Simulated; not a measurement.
**A free layer of LaBrCl**

Aim: for LaBrCl, strain the sheet in its plane.

Program: an electronic-structure code. Level of theory: DFT PBE+D3(BJ), scalar-relativistic, plane waves, PAW. These are calculated values, not measurements.

2 further runs of the same task are left out: 1 that didn't finish, 1 set aside as unsound or not needed.

### Step 1. The system as given

Symmetry: P3m1, No. 156, trigonal system. The conventional cell has a = 3.991 Å, b = 3.991 Å, c = 32.000 Å, α = 90.00°, β = 90.00°, γ = 120.00°. La (site symmetry 3m) has 3 Cl at 2.90 Å and 3 Br at 3.02 Å as nearest neighbours. Cl (site symmetry 3m) is surrounded by 3 La at 2.90 Å. Br (site symmetry 3m) is surrounded by 3 La at 3.02 Å.

Coordinates:

```
La Cl Br
1.0
     3.99079    0.00000    0.00000
    -1.99540    3.45613    0.00000
     0.00000    0.00000   32.00000
La Cl Br
1 1 1
Direct
  0.00000 0.00000 0.50208
  0.33333 0.66667 0.55697
  0.66667 0.33333 0.44095
```

The sheet was relaxed beforehand at this level: -10119.0519 eV a cell, work function 4.04 eV (top face), 3.99 eV (bottom face).

### Step 2. Biaxial strain: +2 %

The input, input.yaml:

```yaml
crystal:
  lattice:
    - [4.0706071213, 0.0, 0.0]
    - [-2.0353035606, 3.5252491759, 0.0]
    - [0.0, 0.0, 32.0]
  atoms:
    - { symbol: La, position: [0.0, 0.0, 0.5020780044] }
    - { symbol: Cl, position: [0.3333333333, 0.6666666667, 0.5569687556] }
    - { symbol: Br, position: [0.6666666667, 0.3333333333, 0.44095324] }
  periodic: [true, true, false]
basis:
  ecutwfc: 420
kpoints:
  mp_grid: { grid: [12, 12, 1] }
  band_path:
    path:
      - [0, 0, 0]
      - [0.5, 0, 0]
      - [0.3333333333333, 0.3333333333333, 0]
      - [0, 0, 0]
    npoints: 8
hamiltonian:
  xc: pbe
  dispersion: d3bj
scf:
  occupations: { method: gaussian, width: 0.1 }
output:
  forces: true
  stress: true
  eigenvalues: true
  write_density: true
  write_potential: true
  elf: true
  volumetric_format: npy
relax:
  adjacent_minimum: "off"
  f_tol: 0.01
  max_steps: 40
```

Launch:

```sh
> dft run input.yaml --threads 4 --pin off --max-ram 10240MiB --backend cpu --events-out ev --progress --plain --runs-dir out
```

Output:

```text
Warning: output.stress: scf.convergence.dr2_threshold = 1e-7 eV (the SCF's general default) is looser than the 3e-10 eV advised for a printed stress (1e-10 eV for each atom of the cell: 3). What an SCF threshold leaves in a stress goes as its square root, and in the free energy as the threshold itself, and one threshold admits the most on a small cell: of the crystals measured, under no hybrid functional and no lock of the moments, on runs that ended without the residual-converged pass, on stresses that held no estimate of that error, the worst erred by over 100 MPa in a component at 1e-7 eV an atom and by under 5 at 1e-10. Every solve of this run answers to scf.convergence.dr2_threshold, and the tensor of one is reported: a single SCF on the reported geometry and on this run's grids (its basis.xc_grid and basis.ecutrho_ratio typed), with scf.convergence.dr2_threshold at 3e-10 eV or tighter, prints it and tightens no other solve. Else set scf.convergence.dr2_threshold to 3e-10 eV or tighter. The threshold is an SCF's pass mark: one that does not reach it within its budget of iterations ends unconverged, or closes short of it on a stop that the run arms, and scf.convergence.dr2_threshold's page says what that costs each kind of run
Warning: RAYON_NUM_THREADS=4 ignored (pool sized by the plan → 4); use --threads N
Engine: dft, aarch64-unknown-linux-gnu
Pseudopotentials: kind: paw
Pseudopotential: La, paw, valence charge 11, recommended cutoff 420 eV (normal), La.paw
Pseudopotential: Cl, paw, valence charge 7, recommended cutoff 420 eV (normal), Cl.paw
Pseudopotential: Br, paw, valence charge 7, recommended cutoff 420 eV (normal), Br.paw
Functional definition: PBE
  parameter kappa = 0.804
  parameter beta = 0.06672455060314922
  exchange = pbe_x(kappa = kappa, mu = beta*pi^2/3)
  correlation = pbe_c(beta = beta)
Crystal: 3 atoms, lattice volume = 459.197 Å³
Basis set: ecut = 420 eV, 8963 PW (Γ), exchange–correlation on 60×60×432 points (8 copies of the dense FFT grid, shifted against one another)
Bands: 17, of which v1, the nominal top of the filled ones, is band 13 counted from 1 (12 counted from 0)
Symmetry: 6 space group operations
Space group: P3m1 (ITA 156), of the structure as read, at distance tolerance 7.7e-5 Å
k-points: 19 of 144 (time reversal used)
Non-local potential: La, projectors of the file, l = 0: 3, l = 1: 2, l = 2: 2, l = 3: 3
Non-local potential: Cl, projectors of the file, l = 0: 2, l = 1: 2, l = 2: 2
Non-local potential: Br, projectors of the file, l = 0: 2, l = 1: 2, l = 2: 2
PAW form: soft (Blöchl's): semilocal exchange-correlation on the pseudo side does not see the compensation charge
PAW one-centre angular grid: La, 590 points (default); XC on 64 Gauss nodes
PAW one-centre angular grid: Cl, 110 points (default); XC on 64 Gauss nodes
PAW one-centre angular grid: Br, 110 points (default); XC on 64 Gauss nodes
Initial density: superposition of atomic densities (neutral atoms: chi_scale 0, normalization atom), corrected by the library's trained network
Initial wavefunctions: pseudopotential atomic-orbital guess
Functional: x = pbe(κ = 0.804, μ = 0.2195149727645171), c = pbe(β = 0.06672455060314922)
SCF iter   1: F=—  HF=-10119.035656 eV  |F-HF|=—  |Δ(HF+E_count)|=         —  Δρ=1.31e-3  dr2=1.27e-2  ethr=1.77e-3  ⟨swp⟩=8.8  Hψ=2288  notcnv=0
preconditioner: auto → LDOS  [metal: Δε(μ)=0.065 eV  Ē_g=5.396 eV  σ=0.100 eV  W_gap=0.35  n_scr=16 (ndim 8)  ℏωp=6.2 eV  f_vac=0.767  D(μ)=2.68/eV (n_scr^D=10)  β→1.0]
SCF iter   2: F=—  HF=-10119.037483 eV  |F-HF|=—  |Δ(HF+E_count)|=   1.83e-3  Δρ=6.32e-4  dr2=2.60e-3  ethr=5.08e-5  ⟨swp⟩=3.6  Hψ=928  notcnv=0  defer=1
SCF iter   3: F=—  HF=-10119.037511 eV  |F-HF|=—  |Δ(HF+E_count)|=   2.84e-5  Δρ=3.09e-4  dr2=8.76e-4  ethr=1.04e-5  ⟨swp⟩=2.2  Hψ=506  notcnv=0  defer=1
SCF iter   4: F=—  HF=-10119.037500 eV  |F-HF|=—  |Δ(HF+E_count)|=   1.11e-5  Δρ=1.25e-4  dr2=1.79e-4  ethr=3.50e-6  ⟨swp⟩=3.2  Hψ=650  notcnv=0  defer=1
SCF iter   5: F=—  HF=-10119.037499 eV  |F-HF|=—  |Δ(HF+E_count)|=   7.64e-7  Δρ=3.79e-5  dr2=1.37e-5  ethr=7.16e-7  ⟨swp⟩=2.4  Hψ=501  notcnv=0  defer=1
SCF iter   6: F=-10119.037502 eV  HF=-10119.037502 eV  |F-HF|=3.27e-8  |Δ(HF+E_count)|=   2.58e-6  Δρ=9.23e-6  dr2=1.00e-6  ethr=1.00e-8  ⟨swp⟩=25.5  Hψ=5010  notcnv=0
SCF 1 converged in 6 iterations: F = -10119.037502 eV  dr2 = 1.00e-6
relax step   1: F+E_penalty+E_count = -10119.03750174 eV  Δ(F+E_penalty+E_count) = +0.000e0 eV  max|allowed force component| = 2.194e-1 eV/Å  Δτ_max = 0.0000 Å  (6 SCF iters, dr2 threshold 2.50e-6 eV, accepted)
Initial density: handed on by an earlier stage of this run
Initial wavefunctions: those handed on with the density
iter 1 solved again at ethr=9.88e-5 eV; its pass at ethr=3.10e-3 eV (dr2=2.47e-2 eV) is discarded
SCF iter   1: F=—  HF=-10119.049531 eV  |F-HF|=—  |Δ(HF+E_count)|=         —  Δρ=1.23e-3  dr2=2.59e-2  ethr=9.88e-5  ⟨swp⟩=2.1  Hψ=1323  notcnv=0
preconditioner: auto → LDOS  [metal: Δε(μ)=0.053 eV  Ē_g=5.429 eV  σ=0.100 eV  W_gap=0.29  n_scr=16 (ndim 8)  ℏωp=6.2 eV  f_vac=0.771  D(μ)=2.96/eV (n_scr^D=10)  β→1.0]
SCF iter   2: F=—  HF=-10119.043105 eV  |F-HF|=—  |Δ(HF+E_count)|=   6.43e-3  Δρ=6.82e-4  dr2=2.71e-3  ethr=9.88e-5  ⟨swp⟩=2.8  Hψ=615  notcnv=0  defer=2
SCF iter   3: F=—  HF=-10119.043574 eV  |F-HF|=—  |Δ(HF+E_count)|=   4.69e-4  Δρ=2.82e-4  dr2=9.08e-4  ethr=1.08e-5  ⟨swp⟩=2.8  Hψ=592  notcnv=0  defer=2
SCF iter   4: F=—  HF=-10119.043536 eV  |F-HF|=—  |Δ(HF+E_count)|=   3.83e-5  Δρ=1.23e-4  dr2=1.86e-4  ethr=3.63e-6  ⟨swp⟩=2.9  Hψ=542  notcnv=0  defer=2
SCF iter   5: F=—  HF=-10119.043516 eV  |F-HF|=—  |Δ(HF+E_count)|=   1.99e-5  Δρ=3.28e-5  dr2=8.77e-6  ethr=7.43e-7  ⟨swp⟩=2.8  Hψ=611  notcnv=0  defer=2
iter 6 did not close the SCF: its close was put off until two iterations running show no level that it waits for move by more than its bar (scf_convergence_deferred on its scf_iter line)
SCF iter   6: F=-10119.043522 eV  HF=-10119.043521 eV  |F-HF|=8.79e-7  |Δ(HF+E_count)|=   5.22e-6  Δρ=8.36e-6  dr2=3.82e-7  ethr=1.20e-8  ⟨swp⟩=26.0  Hψ=5199  notcnv=0
SCF iter   7: F=-10119.043522 eV  HF=-10119.043522 eV  |F-HF|=1.43e-7  |Δ(HF+E_count)|=   9.15e-7  Δρ=2.09e-6  dr2=2.06e-8  ethr=1.53e-9  ⟨swp⟩=11.9  Hψ=3097  notcnv=0
SCF 2 converged in 7 iterations: F = -10119.043522 eV  dr2 = 2.06e-8
relax step   2: F+E_penalty+E_count = -10119.04352205 eV  Δ(F+E_penalty+E_count) = -6.020e-3 eV  max|allowed force component| = 1.336e-1 eV/Å  Δτ_max = 0.0653 Å  (7 SCF iters, dr2 threshold 3.01e-6 eV, accepted)
SCF iter   1: F=—  HF=-10119.046952 eV  |F-HF|=—  |Δ(HF+E_count)|=         —  Δρ=4.48e-4  dr2=3.52e-3  ethr=1.41e-4  ⟨swp⟩=2.5  Hψ=814  notcnv=0  defer=1
preconditioner: auto → LDOS  [metal: Δε(μ)=0.063 eV  Ē_g=5.545 eV  σ=0.100 eV  W_gap=0.34  n_scr=16 (ndim 8)  ℏωp=6.2 eV  f_vac=0.769  D(μ)=2.73/eV (n_scr^D=10)  β→1.0]
SCF iter   2: F=—  HF=-10119.046036 eV  |F-HF|=—  |Δ(HF+E_count)|=   9.16e-4  Δρ=2.55e-4  dr2=3.66e-4  ethr=1.41e-5  ⟨swp⟩=3.1  Hψ=712  notcnv=0
SCF iter   3: F=—  HF=-10119.046204 eV  |F-HF|=—  |Δ(HF+E_count)|=   1.67e-4  Δρ=1.06e-4  dr2=1.25e-4  ethr=1.46e-6  ⟨swp⟩=2.8  Hψ=599  notcnv=0
SCF iter   4: F=—  HF=-10119.046196 eV  |F-HF|=—  |Δ(HF+E_count)|=   7.35e-6  Δρ=4.14e-5  dr2=2.22e-5  ethr=5.01e-7  ⟨swp⟩=2.9  Hψ=543  notcnv=0
SCF iter   5: F=-10119.046196 eV  HF=-10119.046195 eV  |F-HF|=6.37e-7  |Δ(HF+E_count)|=   1.22e-6  Δρ=1.13e-5  dr2=1.09e-6  ethr=4.46e-9  ⟨swp⟩=20.6  Hψ=4615  notcnv=0
SCF 3 converged in 5 iterations: F = -10119.046196 eV  dr2 = 1.09e-6
relax step   3: F+E_penalty+E_count = -10119.04619577 eV  Δ(F+E_penalty+E_count) = -2.674e-3 eV  max|allowed force component| = 5.475e-3 eV/Å  Δτ_max = 0.0245 Å  (5 SCF iters, dr2 threshold 1.12e-6 eV, accepted)
iter 1 solved again at ethr=4.38e-9 eV; its pass at ethr=3.10e-3 eV (dr2=1.10e-6 eV) is discarded
SCF iter   1: F=—  HF=-10119.046207 eV  |F-HF|=—  |Δ(HF+E_count)|=         —  Δρ=1.13e-5  dr2=1.10e-6  ethr=4.38e-9  ⟨swp⟩=1.0  Hψ=1102  notcnv=0
preconditioner: auto → LDOS  [metal: Δε(μ)=0.060 eV  Ē_g=5.494 eV  σ=0.100 eV  W_gap=0.33  n_scr=16 (ndim 8)  ℏωp=6.2 eV  f_vac=0.769  D(μ)=2.77/eV (n_scr^D=10)  β→1.0]
SCF iter   2: F=—  HF=-10119.046196 eV  |F-HF|=—  |Δ(HF+E_count)|=   1.08e-5  Δρ=5.58e-6  dr2=3.00e-7  ethr=4.38e-9  ⟨swp⟩=2.2  Hψ=481  notcnv=0
SCF iter   3: F=—  HF=-10119.046196 eV  |F-HF|=—  |Δ(HF+E_count)|=   9.79e-8  Δρ=4.31e-6  dr2=1.19e-7  ethr=4.00e-10  ⟨swp⟩=15.5  Hψ=3435  notcnv=0
SCF iter   4: F=-10119.046196 eV  HF=-10119.046196 eV  |F-HF|=1.16e-8  |Δ(HF+E_count)|=   7.63e-8  Δρ=5.13e-7  dr2=2.44e-9  ethr=4.00e-10  ⟨swp⟩=13.1  Hψ=2786  notcnv=0
SCF 4 converged in 4 iterations: F = -10119.046196 eV  dr2 = 2.44e-9
relax step   4: F+E_penalty+E_count = -10119.04619627 eV  Δ(F+E_penalty+E_count) = -4.998e-7 eV  max|allowed force component| = 6.152e-3 eV/Å  Δτ_max = 0.0000 Å  (4 SCF iters, accepted)
NSCF: frozen V_eff on 25 k-points
WARN: The output density's exchange-correlation potential varies sharply where the density is thin. Do not read a vacuum level from v_tot or v_xc, or from such a field of the output density. On a cell that repeats whose density bears no net charge and no dipole along the vacuum's axis use v_es (v_loc + v_h of the components); under efield.dipole_correction with no amplitude use v_es + v_field, which holds any external_charges[].barrier, or the levels of the report's work_function block, which leave it out; under a non-zero efield.amplitude the vacuum is tilted and has no level; on a cell that repeats and bears such a dipole with no correction it is tilted too, and efield.dipole_correction with no amplitude gives each side of its ramp a level where efield: is served; in a cell that repeats whose density bears a net charge (total_charge, or a fill off its count) it is curved and has none; of a slab under crystal.periodic whose density bears no net charge use v_es, which has a level on each side, short of where the two are joined; of another it falls or rises all the way out and has none; of a slab beside external_charges read slab_vacuum_level instead, which it has where they leave it neutral. The grid or the basis barely resolves most such structure, and the values can differ between equally converged runs; as a rule a tighter scf.convergence.dr2_threshold does not remove it. Where the density itself ripples (under the LDA too) a higher basis.ecutwfc lessens it. The files hold the spikes' plane waves up to the density's cutoff. Files: v_tot_of_output_density and the like, and their columns of v_z.tsv (output.write_potential); v_xc_of_output_density and the like, and their columns of v_comp_z.tsv (output.write_potential_components). Measured: with its Gaussian average of σ = 0.25 Å subtracted twice, the exchange-correlation potential is over 0.1 eV at 1 of the grid points where the equally averaged density (valence and model cores) is under 1e-3 e/Å³, and 0.117 eV at the most among them, at an averaged density of 8.0e-4 e/Å³. The input density's (outcome.potential() and, of a run that writes arrays, v_tot and v_xc) is over 0.1 eV, so measured, at 1 points of its own thin density, 0.117 eV at the most. See output.write_potential in the manual, Limitations
SCF converged after 4 iterations
Free energy (F): -10119.046196 eV
Harris-Foulkes:  -10119.046196 eV  (|F-HF|=1.16e-8)
Internal energy: -10119.032327 eV  (E = F + TS)
E sigma→0 (E₀):  -10119.039262 eV
Entropy (-TS):   -0.013869 eV (-4.623 meV/atom)
Fermi energy:    -3.862031 eV
--- Per-component energies (eV) ---
  E_band       = -395.617715
  E_kinetic    = 486.597218
  E_local      = -25669.570970  (includes V_loc(G=0)·N_el)
  E_nonlocal   = 195.230329
  E_hartree    = 12518.976097
  E_xc         = -510.753388
  E_vxc        = -372.894004  (∫ρ·V_xc dr)
  E_paw        = -8323.146139  (= ΣΔE_a)
  E_vpaw       = -72.931108  (= ΣTr[D̂ρ^β])
  E_aug_tail   = 0.000089  (compensation charges beyond the density's cutoff)
  E_ewald      = 11184.190613
  E_disp       = -0.556177  (pairwise vdW)
  E_smearing   = -0.013869  (= −TS)
  E_closure    = 0.000000  (closes the sum)
  Σ components = -10119.046196   (vs F -10119.046196, Δ=0.00e0)
--- Forces (eV/Å), atoms counted from 1 ---
  atom   1  La     0.00000000    -0.00000000     0.00156334
  atom   2  Cl    -0.00000000    -0.00000000    -0.00614985
  atom   3  Br    -0.00000000     0.00000000     0.00459265
  max |Σ_I F_I| component: 6.13e-6 eV/Å
--- 2D stress c σ (N/m, compression-positive) ---
       -0.655259       0.000000       0.000000
        0.000000      -0.655259       0.000000
        0.000000       0.000000       0.000000
  P = ½ c Tr σ = -0.6553 N/m
--- Band table (eV; the first three rows and the last of 19) ---
  k-point 0: bands = ["-37.5779", "-22.2320", "-21.0790", "-21.0790", "-20.6789", "-19.5076", "-9.7269", "-9.0418", "-9.0418", "-8.5550", "-7.8777", "-7.8777", "-3.3690", "-3.0971", "-2.7746", "-2.7746", "-2.7539"]
  k-point 1: bands = ["-37.5740", "-22.2001", "-21.2638", "-21.0892", "-20.5119", "-19.5463", "-9.6664", "-9.1514", "-9.0383", "-8.4959", "-7.9859", "-7.9011", "-3.3779", "-3.2274", "-2.8542", "-2.8090", "-2.7412"]
  k-point 2: bands = ["-37.5633", "-22.1137", "-21.5466", "-21.1170", "-20.2805", "-19.6479", "-9.5328", "-9.3062", "-9.0351", "-8.5525", "-8.1552", "-7.9573", "-3.5879", "-3.2693", "-2.9240", "-2.8277", "-2.7337"]
  k-point 18: bands = ["-37.5117", "-22.0789", "-21.8359", "-21.3016", "-20.0935", "-19.8364", "-9.5613", "-9.3386", "-9.2055", "-8.8723", "-8.4671", "-8.4299", "-3.3592", "-3.2676", "-3.1201", "-2.7734", "-2.7515"]
--- Relaxed structure (4 steps of the walk, 4 accepted, 0 SCFs on fresh bases) ---
  F+E_penalty+E_count = -10119.04619627 eV   max|allowed force component| = 6.152e-3 eV/Å
  cell:  # Å, volume = 459.1969 Å³
    - [4.070607121316372, -2.8867411555048212e-11, 0.0]
    - [-2.035303560633186, 3.5252491759002553, 0.0]
    - [0.0, 0.0, 32.0]
  atoms:
    - { symbol: La, position: [1.6470149974346258e-20, 1.3466367920702856e-31, 0.5021346176110572] }
    - { symbol: Cl, position: [0.3333333333333333, 0.6666666666666667, 0.5556922943082423] }
    - { symbol: Br, position: [0.6666666666666666, 0.3333333333333333, 0.4421730880807007] }
```

Wall time 22 s (4 threads of Arm Neoverse V1, shared host); peak memory 0.76 GiB.

Relaxation path:

```csv
step,energy from step 1 (eV/cell),largest force component (eV/Å)
1,0.0000,0.2194
2,-0.0060,0.1336
3,-0.0087,0.0055
4,-0.0087,0.0062
```

Step 1 is the start.

The sheet is isolated along c: the input cuts the Coulomb interaction between periodic copies.

Read from this run: work function 3.86 eV.

From bands.tsv, the levels nearest the Fermi level at the path's corners, in eV from the Fermi level:

```tsv
point	band 9	band 10	band 11	band 12	band 13	band 14	band 15	band 16
Γ	-5.18	-4.69	-4.02	-4.02	0.49	0.77	1.09	1.09
M	-5.25	-5.04	-4.50	-4.23	-0.49	0.85	0.91	1.05
K	-5.34	-5.01	-4.61	-4.57	0.50	0.59	0.74	1.09
Γ	-5.18	-4.69	-4.02	-4.02	0.49	0.77	1.09	1.09
```

Density in a lattice plane of the grid's cell (edges 4.07 and 32.00 Å, at 0.000 of the third edge), which holds La.

Ten even steps from '0' (0.00 e/Å³) to '9' (1.56 e/Å³):
```
000000
000000
000000
000000
000000
000000
000000
000000
001110
891019
001110
000000
000000
000000
000000
000000
000000
000000
000000
000000
```
Columns run along the first of these edges and rows up along the second, over one cell in 6 and 20 even steps from the bottom left corner. Atoms in the plane (fractional): La at (0.00, 0.50).

ELF in the same plane.

Ten even steps from ' ' (0.00) to '@' (0.79):
```
            
            
            
            
            
            
            
    ..--..  
..  **@@**  
  @@--  --@@
  ..##@@##..
    ::==::  
            
            
            
            
            
            
            
            
```
Columns run along the first of these edges and rows up along the second, over one cell in 6 and 20 even steps from the bottom left corner. Atoms in the plane (fractional): La at (0.00, 0.50).

Both are smooth fields of the valence electrons: close to the nuclei they are not physical.

Outside the cores ELF peaks at 0.90 in the shell around Br, 0.9 Å from Br; 0.90 in the shell around Cl, 0.8 Å from Cl.

[end of part 1 of 4]
